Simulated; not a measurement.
# LaI3 (ReO3 type): response to moved atoms and strain

Aim: move atoms of LaI3 (ReO3 type) or strain its cell, and read the forces, the stress and the rise in energy. This structure was made by substitution into a known type, so it needn't be the compound's stable form.

Method: DFT PBEsol, scalar-relativistic, plane waves, PAW.

**1. The system as given**

The structure is cubic, space group Pm-3m (No. 221). Conventional cell: a = 6.220 Å, b = 6.220 Å, c = 6.220 Å, α = 90.00°, β = 90.00°, γ = 90.00°. La (site symmetry m-3m) has 6 I at 3.11 Å as nearest neighbours. I (site symmetry 4/mmm) has 2 La at 3.11 Å as nearest neighbours.

Structure file:

```
La I
1.0
     6.22013    0.00000    0.00000
     0.00000    6.22013    0.00000
     0.00000    0.00000    6.22013
La I
1 3
Direct
  0.00000 0.00000 0.00000
  0.50000 0.00000 0.00000
  0.00000 0.00000 0.50000
  0.00000 0.50000 0.00000
```

An earlier run at PBEsol left this cell at 60.164 Å³/atom and 0.07 GPa (6×6×6 mesh).

The changes: atom 2 (I) moved 0.2 Å along y; strain e4 = +0.01, atoms carried along.

**2. Atom 2 (I) moved 0.2 Å along y**

Contents of input.yaml:

```yaml
crystal:
  lattice:
    - [6.2201310521, 0.0, 0.0]
    - [0.0, 6.2201310521, 0.0]
    - [0.0, 0.0, 6.2201310521]
  atoms:
    - { symbol: La, position: [0.0, 0.0, 0.0] }
    - { symbol: I, position: [0.5, 0.0321536634, 0.0] }
    - { symbol: I, position: [0.0, 0.0, 0.5] }
    - { symbol: I, position: [0.0, 0.5, 0.0] }
basis:
  ecutwfc: 420
  ecutrho_ratio: 4
kpoints:
  mp_grid: { grid: [6, 6, 6] }
hamiltonian:
  xc: pbesol
scf:
  occupations: { method: gaussian, width: 0.05 }
output:
  forces: true
  stress: true
  eigenvalues: true
```

Output, shortened:

```text
Warning: RAYON_NUM_THREADS=4 ignored (pool sized by the plan → 4); use --threads N
[...]
Pseudopotentials: kind: paw
Pseudopotential: La, paw, valence charge 11, recommended cutoff 420 eV (normal), La.paw
Pseudopotential: I, paw, valence charge 17, recommended cutoff 420 eV (normal), I.paw
Functional definition: PBEsol
[...]
Crystal: 4 atoms, lattice volume = 240.657 Å³
Basis set: ecut = 420 eV, 4729 PW (Γ), exchange–correlation on 90×90×90 points (8 copies of the dense FFT grid, shifted against one another)
Bands: 38, of which v1, the nominal top of the filled ones, is band 31 counted from 1 (30 counted from 0)
Symmetry: 4 space group operations
Space group: Pmm2 (ITA 25), of the structure as read, at distance tolerance 6.2e-5 Å
k-points: 64 of 216 (time reversal used)
[...]
SCF iter   1: F=—  HF=-28463.613352 eV  |F-HF|=—  |Δ(HF+E_count)|=         —  Δρ=1.79e-3  dr2=1.65e-2  ethr=1.77e-3  ⟨swp⟩=6.7  Hψ=9985  notcnv=0
[...]
SCF iter   7: F=-28463.614016 eV  HF=-28463.614016 eV  |F-HF|=2.34e-8  |Δ(HF+E_count)|=   2.83e-8  Δρ=2.67e-6  dr2=3.06e-8  ethr=1.61e-10  ⟨swp⟩=5.7  Hψ=10624  notcnv=0
[...]
SCF converged after 7 iterations
Free energy (F): -28463.614016 eV
[...]
E sigma→0 (E₀):  -28463.614016 eV
Fermi energy:    2.872058 eV
[...]
--- Forces (eV/Å), atoms counted from 1 ---
  atom   1  La     0.00000000    -0.03066251     0.00000000
  atom   2  I      0.00000000    -0.04443036     0.00000000
  atom   3  I      0.00000000    -0.00817608     0.00000000
  atom   4  I      0.00000000     0.08322476     0.00000000
[...]
--- Stress (GPa, compression-positive) ---
       -0.022944       0.000000       0.000000
        0.000000       0.075632       0.000000
        0.000000       0.000000       0.060931
  P = ⅓ Tr σ = 0.0379 GPa (0.379 kbar)
--- Band table (eV; the first three rows and the last of 64) ---
[...]
```

Run time: 20 s. Hardware: 4 threads of an Arm CPU, shared host; peak memory 0.79 GiB.

Read off: volume 60.164 Å³/atom, pressure 0.04 GPa, mesh gap 2.46 eV.

Forces on the atoms, as numbers:

```
atom  x (eV/Å)  y (eV/Å)  z (eV/Å)
 La1     0.000    -0.031     0.000
  I2     0.000    -0.044     0.000
  I3     0.000    -0.008     0.000
  I4     0.000     0.083     0.000
```

**3. Strain e4 = +0.01, atoms carried along**

input.yaml: that of step 2 with these lines changed.

```diff
@@ -3,7 +3,7 @@
     - [6.2201310521, 0.0, 0.0]
-    - [0.0, 6.2201310521, 0.0]
-    - [0.0, 0.0, 6.2201310521]
+    - [0.0, 6.2201310521, 0.0311006553]
+    - [0.0, 0.0311006553, 6.2201310521]
   atoms:
     - { symbol: La, position: [0.0, 0.0, 0.0] }
-    - { symbol: I, position: [0.5, 0.0321536634, 0.0] }
+    - { symbol: I, position: [0.5, 0.0, 0.0] }
     - { symbol: I, position: [0.0, 0.0, 0.5] }
```

Output, shortened:

```text
Warning: RAYON_NUM_THREADS=4 ignored (pool sized by the plan → 4); use --threads N
[...]
[... 4 set-up lines as earlier in the session ...]
[...]
Crystal: 4 atoms, lattice volume = 240.651 Å³
Basis set: ecut = 420 eV, 4713 PW (Γ), exchange–correlation on 90×90×90 points (8 copies of the dense FFT grid, shifted against one another)
Bands: 38, of which v1, the nominal top of the filled ones, is band 31 counted from 1 (30 counted from 0)
Symmetry: 8 space group operations
Space group: Cmmm (ITA 65), of the structure as read, at distance tolerance 6.2e-5 Å
k-points: 52 of 216
[...]
SCF iter   1: F=—  HF=-28463.617527 eV  |F-HF|=—  |Δ(HF+E_count)|=         —  Δρ=1.80e-3  dr2=1.72e-2  ethr=1.77e-3  ⟨swp⟩=6.8  Hψ=8133  notcnv=0
[...]
SCF iter   7: F=-28463.618048 eV  HF=-28463.618048 eV  |F-HF|=2.84e-8  |Δ(HF+E_count)|=   9.11e-8  Δρ=2.34e-6  dr2=2.15e-8  ethr=1.61e-10  ⟨swp⟩=4.4  Hψ=8509  notcnv=0
[...]
SCF converged after 7 iterations
Free energy (F): -28463.618048 eV
[...]
E sigma→0 (E₀):  -28463.618048 eV
Fermi energy:    2.864563 eV
[...]
--- Forces (eV/Å), atoms counted from 1 ---
  atom   1  La    -0.00000000    -0.00000000    -0.00000000
  atom   2  I      0.00000000    -0.00000000     0.00000000
  atom   3  I      0.00000000     0.00000000     0.00000000
  atom   4  I      0.00000000    -0.00000000     0.00000000
[...]
--- Stress (GPa, compression-positive) ---
        0.066295       0.000000      -0.000000
        0.000000       0.066145      -0.028970
       -0.000000      -0.028970       0.066145
  P = ⅓ Tr σ = 0.0662 GPa (0.662 kbar)
--- Band table (eV; the first three rows and the last of 52) ---
[...]
```

Wall time 11 s (4 threads of an Arm CPU, shared host); peak memory 0.79 GiB.

Read off: volume 60.163 Å³/atom, pressure 0.07 GPa, gap on the mesh 2.47 eV.

**4. The distortions side by side**

| change | change of free energy (meV/atom) | largest force (eV/Å) | largest change of stress (GPa) |
| --- | --- | --- | --- |
| atom 2 (I) moved 0.2 Å along y | 1.06 | 0.083 | 0.09 |
| strain e4 = +0.01, atoms carried along | 0.05 | 0.000 | 0.03 |

Moving atom 2 by 0.20 Å meets a restoring force of 0.044 eV/Å along the move, a force constant of about 0.2 eV/Å². The strain e4 = +0.01 changes that stress component by -0.03 GPa (compression positive), a ratio of 3 GPa; that is a secant over a finite strain with the atoms carried along, not the elastic constant. No change lowers the energy by more than 0.5 meV/atom; other distortions weren't tried.
